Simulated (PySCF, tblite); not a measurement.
# C₇H₉BGe: geometry, infrared bands and NMR shifts

Aim: predict the infrared bands and NMR shifts of C₇H₉BGe (`B[C@@H]1[GeH2][C](=C)/C1=C/C#C`).

The runs use tblite 0.8.0 and PySCF 2.14.0, with density-fitted response routines of our own; the level of theory stands in each step. All values are computed, except where a source is named. Atoms count from 0, in the outputs and in this text.

### 1 Starting geometry

18 atoms, charge 0, multiplicity 1; geometry from: force field or distance geometry start.

Bonds of the start (Å): B0–C1 1.56, C1–Ge2 1.91, Ge2–C3 1.93, C3–C4 1.31, C3–C5 1.47, C5–C6 1.33, C6–C7 1.44, C7–C8 1.23, C5–C1 1.48, B0–H9 1.20, B0–H10 1.20, C1–H11 1.13, Ge2–H12 1.54, Ge2–H13 1.53, C4–H14 1.10, C4–H15 1.09, C6–H16 1.08, C8–H17 1.06.

### 2 Geometry optimisation with GFN2-xTB

Job settings and geometry (Å):

```
{"job": {"kind": "relax", "xc": "GFN2-xTB", "basis": "xTB"}, "charge": 0, "multiplicity": 1}
B     -1.026800    -1.441700    -1.192900
C     -0.436200    -0.903500     0.143800
Ge    -1.705600    -0.100600     1.321000
C     -0.696400     1.218400     0.331800
C     -0.926800     2.474900     0.025900
C      0.420800     0.296200     0.080300
C      1.720500     0.505400    -0.134400
C      2.639100    -0.578100    -0.358600
C      3.428000    -1.495300    -0.568600
H     -1.407200    -2.580900    -1.173900
H     -1.713300    -0.703100    -1.846500
H      0.087400    -1.738700     0.686700
H     -3.199100    -0.172500     0.951500
H     -1.356200    -0.023200     2.811800
H     -1.858500     2.984600     0.323700
H     -0.164300     3.008600    -0.545600
H      2.069700     1.532200    -0.120600
H      4.115800    -2.276400    -0.747100
```

Started as:

```
$ OMP_NUM_THREADS=1 python probes_run.py task.json out
```

This one command runs all jobs of the session in turn.

Standard output:

```text
step      E/eV     max force
  0    -612.94504    4.776
  1    -613.28611    4.962
  2    -613.37247    4.310
  3    -613.62836    1.473
  4    -613.71879    0.844
  5    -613.79969    1.275
  6    -613.83790    0.577
  7    -613.86497    0.351
  8    -613.88607    0.423
  9    -613.90119    0.381
 10    -613.91369    0.355
 11    -613.92377    0.248
 12    -613.93136    0.221
 13    -613.93747    0.185
 14    -613.94286    0.193
 15    -613.94753    0.157
 16    -613.95095    0.124
 17    -613.95371    0.138
 18    -613.95662    0.147
 19    -613.95965    0.125
 20    -613.96216    0.129
 21    -613.96408    0.097
 22    -613.96593    0.121
 23    -613.96828    0.122
 24    -613.97096    0.138
 25    -613.97311    0.109
 26    -613.97422    0.068
 27    -613.97475    0.062
 28    -613.97517    0.057
 29    -613.97564    0.053
 30    -613.97612    0.048
 31    -613.97657    0.041
 32    -613.97698    0.056
 33    -613.97737    0.058
 34    -613.97777    0.053
 35    -613.97817    0.047
 36    -613.97856    0.046
 37    -613.97900    0.065
 38    -613.97960    0.067
 39    -613.98040    0.063
 40    -613.98128    0.067
 41    -613.98208    0.073
 42    -613.98277    0.062
 43    -613.98349    0.064
 44    -613.98428    0.058
 45    -613.98497    0.056
 46    -613.98543    0.050
 47    -613.98580    0.050
 48    -613.98629    0.064
 49    -613.98692    0.070
 50    -613.98754    0.054
 51    -613.98804    0.041
 52    -613.98846    0.044
 53    -613.98895    0.048
 54    -613.98953    0.057
 55    -613.99008    0.047
 56    -613.99052    0.047
 57    -613.99094    0.050
 58    -613.99140    0.046
 59    -613.99189    0.057
 60    -613.99230    0.053
 61    -613.99263    0.040
 62    -613.99292    0.036
 63    -613.99324    0.035
 64    -613.99358    0.040
 65    -613.99393    0.048
 66    -613.99430    0.050
 67    -613.99465    0.052
 68    -613.99494    0.042
 69    -613.99520    0.036
 70    -613.99548    0.046
 71    -613.99584    0.051
 72    -613.99617    0.043
 73    -613.99641    0.037
 74    -613.99654    0.029
 75    -613.99663    0.019
 76    -613.99670    0.017
 77    -613.99677    0.018
 78    -613.99684    0.020
 79    -613.99696    0.029
 80    -613.99713    0.032
 81    -613.99733    0.033
 82    -613.99756    0.044
 83    -613.99780    0.043
 84    -613.99805    0.041
 85    -613.99830    0.042
 86    -613.99855    0.041
 87    -613.99882    0.052
 88    -613.99912    0.057
 89    -613.99943    0.045
 90    -613.99970    0.044
 91    -613.99990    0.040
 92    -614.00005    0.035
 93    -614.00020    0.027
 94    -614.00034    0.033
 95    -614.00046    0.026
 96    -614.00056    0.021
 97    -614.00064    0.021
 98    -614.00072    0.023
 99    -614.00079    0.020
100    -614.00086    0.018
101    -614.00090    0.012
102    -614.00093    0.012
103    -614.00097    0.013
104    -614.00102    0.013
105    -614.00107    0.012
106    -614.00110    0.019
107    -614.00112    0.049
108    -614.00115    0.018
109    -614.00120    0.035
110    -614.00132    0.056
111    -614.00137    0.034
112    -614.00140    0.010
113    -614.00141    0.016
114    -614.00143    0.023
115    -614.00145    0.025
116    -614.00148    0.015
117    -614.00150    0.012
118    -614.00152    0.017
119    -614.00153    0.018
120    -614.00154    0.010
121    -614.00155    0.007
```

The steps of the relaxation: (not every step is listed)

```csv
step,energy from step 0 (eV),largest force (eV/Å)
0,0.0000,4.7761
1,-0.3411,4.9616
2,-0.4274,4.3103
3,-0.6833,1.4731
4,-0.7738,0.8444
5,-0.8547,1.2747
6,-0.8929,0.5773
7,-0.9199,0.3508
8,-0.9410,0.4226
18,-1.0116,0.1465
28,-1.0301,0.0572
38,-1.0346,0.0673
48,-1.0413,0.0639
58,-1.0464,0.0463
68,-1.0499,0.0422
78,-1.0518,0.0201
88,-1.0541,0.0569
98,-1.0557,0.0230
108,-1.0561,0.0179
116,-1.0564,0.0146
117,-1.0565,0.0119
118,-1.0565,0.0166
119,-1.0565,0.0177
120,-1.0565,0.0102
121,-1.0565,0.0071
```

Distances of close pairs at the start and the end, largest changes first:

```csv
bond,before (Å),after (Å),change (Å)
C1–Ge2,1.908,2.049,+0.141
Ge2–C3,1.933,1.974,+0.041
C1–H11,1.125,1.090,-0.035
C6–C7,1.438,1.404,-0.034
B0–H10,1.202,1.171,-0.030
B0–H9,1.201,1.171,-0.030
C1–C5,1.476,1.504,+0.029
C4–H14,1.103,1.077,-0.026
```

The end geometry stands in the next job.

### 3 Harmonic vibrations with GFN2-xTB

Job settings and geometry (Å):

```
{"job": {"kind": "ir", "xc": "GFN2-xTB", "basis": "xTB"}, "charge": 0, "multiplicity": 1}
B     -0.961796    -1.726237    -0.913825
C     -0.329099    -1.011412     0.291067
Ge    -1.920737    -0.039977     1.141228
C     -0.684359     1.330780     0.441412
C     -0.688459     2.642448     0.229334
C      0.324120     0.329004     0.090959
C      1.592608     0.546043    -0.285769
C      2.490011    -0.494563    -0.574716
C      3.264405    -1.380869    -0.821108
H     -1.309731    -2.839002    -0.802332
H     -1.172105    -1.141838    -1.906837
H      0.211678    -1.651642     0.988798
H     -3.334636    -0.159539     0.608248
H     -2.025720    -0.204410     2.646775
H     -1.518227     3.259793     0.531381
H      0.133162     3.147059    -0.257400
H      1.979686     1.553033    -0.379300
H      3.940440    -2.152354    -1.039572
```

Standard output:

```text
mode    cm-1     km/mol
  1      31.6      0.11
  2      82.0      0.13
  3      99.7      0.48
  4     124.2      0.15
  5     186.5      0.47
  6     234.4      1.69
  7     250.7      0.94
  8     292.2      1.43
  9     317.5      3.06
 10     340.3     13.25
 11     351.3     14.49
 12     417.6      4.20
 13     452.9      7.43
 14     496.3      0.89
 15     532.4    145.25
 16     562.5     24.24
 17     601.2     62.56
 18     616.2     23.55
 19     627.1     26.54
 20     666.7      3.01
 21     696.4      3.22
 22     753.9      2.79
 23     805.8     10.42
 24     810.8     26.34
 25     829.0    415.70
 26     876.6     12.24
 27     891.9     62.60
 28     945.0     78.72
 29    1014.4      5.54
 30    1040.6      5.50
 31    1087.9      4.71
 32    1170.8     11.31
 33    1180.5     32.75
 34    1232.7     72.34
 35    1285.6     32.95
 36    1397.7      0.48
 37    1629.9      7.91
 38    1655.3      1.00
 39    1834.2    347.74
 40    1922.5    567.56
 41    2241.0      0.24
 42    2617.1    130.70
 43    2648.1    150.42
 44    2950.4     30.66
 45    3039.9     25.23
 46    3064.4     37.27
 47    3104.9     21.61
 48    3396.4      3.78
```

Which atoms move in the most intense modes:

```csv
cm⁻¹,km/mol,atoms
532,145.2,"H12 46 %, H13 33 %"
829,415.7,"H13 36 %, H12 33 %"
945,78.7,"H11 56 %, C1 14 %"
1233,72.3,"B0 20 %, H10 17 %, C1 16 %, H11 16 %"
1834,347.7,"H13 58 %, H12 40 %"
1922,567.6,"H12 58 %, H13 41 %"
2617,130.7,"H9 49 %, H10 47 %"
2648,150.4,"H10 45 %, H9 44 %, B0 11 %"
```

### 4 Shielding tensors: PBE0/pcSseg-1

Same as in step 3 but for these lines:

```diff
@@ -1,2 +1,2 @@
-{"job": {"kind": "ir", "xc": "GFN2-xTB", "basis": "xTB"}, "charge": 0, "multiplicity": 1}
+{"job": {"kind": "nmr", "xc": "PBE0", "basis": "pcSseg-1"}, "charge": 0, "multiplicity": 1}
 B     -0.961796    -1.726237    -0.913825
```

Method: GIAO PBE0/pcSseg-1 NMR shielding, non-relativistic, gas phase.

Standard output:

```text
coarse grid: 71104 points
cycle   1  E = -2372.8653831610  dE =  6.073e-01  |g| = 9.670e-01  |ddm| = 4.461e+00
cycle   2  E = -2372.8222405517  dE =  4.314e-02  |g| = 1.039e+00  |ddm| = 1.527e+00
cycle   3  E = -2372.9658924331  dE = -1.437e-01  |g| = 1.218e-01  |ddm| = 9.519e-01
cycle   4  E = -2372.9674460343  dE = -1.554e-03  |g| = 7.937e-02  |ddm| = 1.722e-01
cycle   5  E = -2372.9690294348  dE = -1.583e-03  |g| = 2.024e-02  |ddm| = 8.333e-02
cycle   6  E = -2372.9691324601  dE = -1.030e-04  |g| = 5.318e-03  |ddm| = 2.277e-02
cycle   7  E = -2372.9691385849  dE = -6.125e-06  |g| = 2.268e-03  |ddm| = 6.937e-03
final grid: 151056 points
cycle   8  E = -2372.9691244280  dE =  3.552e-06  |g| = 4.393e-03  |ddm| = 6.883e-03
cycle   9  E = -2372.9691086892  dE =  1.574e-05  |g| = 9.014e-03  |ddm| = 1.178e-02
cycle  10  E = -2372.9691292732  dE = -2.058e-05  |g| = 5.268e-04  |ddm| = 7.745e-03
cycle  11  E = -2372.9691293387  dE = -6.550e-08  |g| = 1.075e-04  |ddm| = 4.853e-04
cycle  12  E = -2372.9691293417  dE = -2.966e-09  |g| = 2.666e-05  |ddm| = 1.146e-04
cycle  13  E = -2372.9691293419  dE = -1.710e-10  |g| = 4.771e-06  |ddm| = 3.160e-05
converged SCF energy = -2372.9691293419

GIAO shielding tensors (ppm)
atom      isotropic    diamagn.    paramagn.     s11        s22        s33       span
  0 B       30.394     191.532    -161.137    -36.986     -4.087    132.255    169.241
  1 C      123.369     250.684    -127.315     76.700    130.015    163.393     86.693
  2 Ge    1507.683    2755.245   -1247.562   1415.177   1470.746   1637.125    221.948
  3 C       31.276     261.267    -229.991    -65.980     27.659    132.149    198.129
  4 C       58.950     255.621    -196.671    -50.631     62.604    164.877    215.508
  5 C       15.443     259.663    -244.220   -101.437     20.393    127.373    228.810
  6 C       83.938     255.018    -171.079     -6.020     97.200    160.636    166.656
  7 C      100.124     253.282    -153.158     -0.386      7.004    293.754    294.140
  8 C       89.532     259.800    -170.268     34.062     49.277    185.257    151.195
  9 H       24.816      29.754      -4.938     18.946     26.833     28.668      9.721
 10 H       24.872      29.741      -4.869     17.587     27.674     29.356     11.769
 11 H       26.952      31.209      -4.257     23.288     27.187     30.382      7.094
 12 H       26.890      28.286      -1.396     21.161     21.676     37.833     16.672
 13 H       26.594      28.278      -1.684     20.953     21.302     37.528     16.575
 14 H       26.092      28.955      -2.862     23.019     24.477     30.780      7.761
 15 H       25.099      32.019      -6.919     22.265     23.990     29.044      6.779
 16 H       25.769      30.839      -5.070     21.937     26.598     28.773      6.836
 17 H       28.583      34.585      -6.002     24.863     25.374     35.513     10.650
```

It took 97 s on 1 thread of Arm Neoverse N1, shared host; peak memory 1.1 GiB.

Shifts follow as δ = σ(reference) − σ, with reference shieldings (ppm) from runs at the same level and on the same kind of geometry: ¹H TMS 31.72, ¹³C TMS 186.9, ¹¹B BF3·OEt2 100.1, ⁷³Ge GeMe4 1331. The references are single molecules in the gas phase. Atoms listed in one row are averaged.

```csv
atoms,environment,σ (ppm),δ (ppm)
C5,fully substituted alkene carbon,15.4,171.5
C3,fully substituted alkene carbon,31.3,155.6
C4,terminal =CH2 carbon,58.9,128.0
C6,alkene CH,83.9,103.0
C8,terminal alkyne carbon,89.5,97.4
C7,alkyne carbon,100.1,86.8
C1,allylic sp3 CH bonded to B and Ge,123.4,63.6
"H9, H10",hydrogen on a boron bonded to C,24.84,6.87
H15,hydrogen on a terminal =CH2 carbon,25.10,6.62
H16,hydrogen on an alkene CH,25.77,5.95
H14,hydrogen on a terminal =CH2 carbon,26.09,5.62
H13,"hydrogen on a germanium bonded to 2 C, in a 4-membered ring",26.59,5.12
H12,"hydrogen on a germanium bonded to 2 C, in a 4-membered ring",26.89,4.83
H11,hydrogen on an allylic sp3 CH bonded to B and Ge,26.95,4.76
H17,hydrogen on a terminal alkyne carbon,28.58,3.13
B0,"boron bonded to C, 2 H",30.4,69.7
Ge2,"germanium bonded to 2 C, 2 H, in a 4-membered ring",1508,-177
```

The run also stored atomic charges by several schemes (e):

```csv
atoms,Mulliken,IAO,Hirshfeld,ESP fit
B0,0.25,-0.01,0.10,0.34
C1,-0.60,-0.44,-0.16,-0.34
Ge2,0.50,0.62,0.37,0.31
C3,-0.49,-0.21,-0.08,-0.11
C4,-0.08,-0.28,-0.09,-0.44
C5,-0.01,0.04,0.01,0.22
C6,-0.07,-0.19,-0.05,-0.36
C7,0.30,-0.02,-0.04,0.15
C8,-0.37,-0.24,-0.11,-0.48
```

Mayer bond orders: B0–C1 1.01, C1–Ge2 0.88, Ge2–C3 0.87, C3–C4 2.00, C3–C5 0.97, C5–C6 1.76, C6–C7 1.14, C7–C8 2.35, C5–C1 0.94.

Ring of atoms C1, Ge2, C3, C5: NICS(0) 2.8, NICS(1) -1.3, NICS(1)zz 3.7 ppm (means of both faces).

### 5 Outcome

| quantity | value |
| --- | --- |
| strongest single infrared mode (GFN2-xTB) | 1922 cm⁻¹, 568 km/mol |
| zero-point energy (GFN2-xTB) | 76.3 kcal/mol |
| ¹³C shifts against TMS (PBE0/pcSseg-1) | 171.5, 155.6, 128.0, 103.0, 97.4, 86.8, 63.6 ppm |
| ¹H shifts against TMS (PBE0/pcSseg-1, means over atoms taken as alike) | 6.87, 6.62, 5.95, 5.62, 5.12, 4.83, 4.76, 3.13 ppm |
| ¹¹B shifts against BF3·OEt2 (PBE0/pcSseg-1) | 69.7 ppm |
| ⁷³Ge shifts against GeMe4 (PBE0/pcSseg-1) | -177 ppm |

In words: Relaxing lowered the energy by 1.057 eV in 121 steps; the close pair that moved most is C1–Ge2, from 1.908 to 2.049 Å. All 48 modes are real, so the xTB geometry is a minimum. The strongest single mode, at 1922 cm⁻¹, moves mainly H12 and H13. Unscaled tight-binding wavenumbers are off by several per cent, some by more. Its intensities can rank the bands wrongly. At PBE0/pcSseg-1: The largest span, 294 ppm, is at C7, where the paramagnetic term is -153 ppm. Spin-orbit coupling is left out, which matters for shieldings and couplings at and beside the heavy atoms.
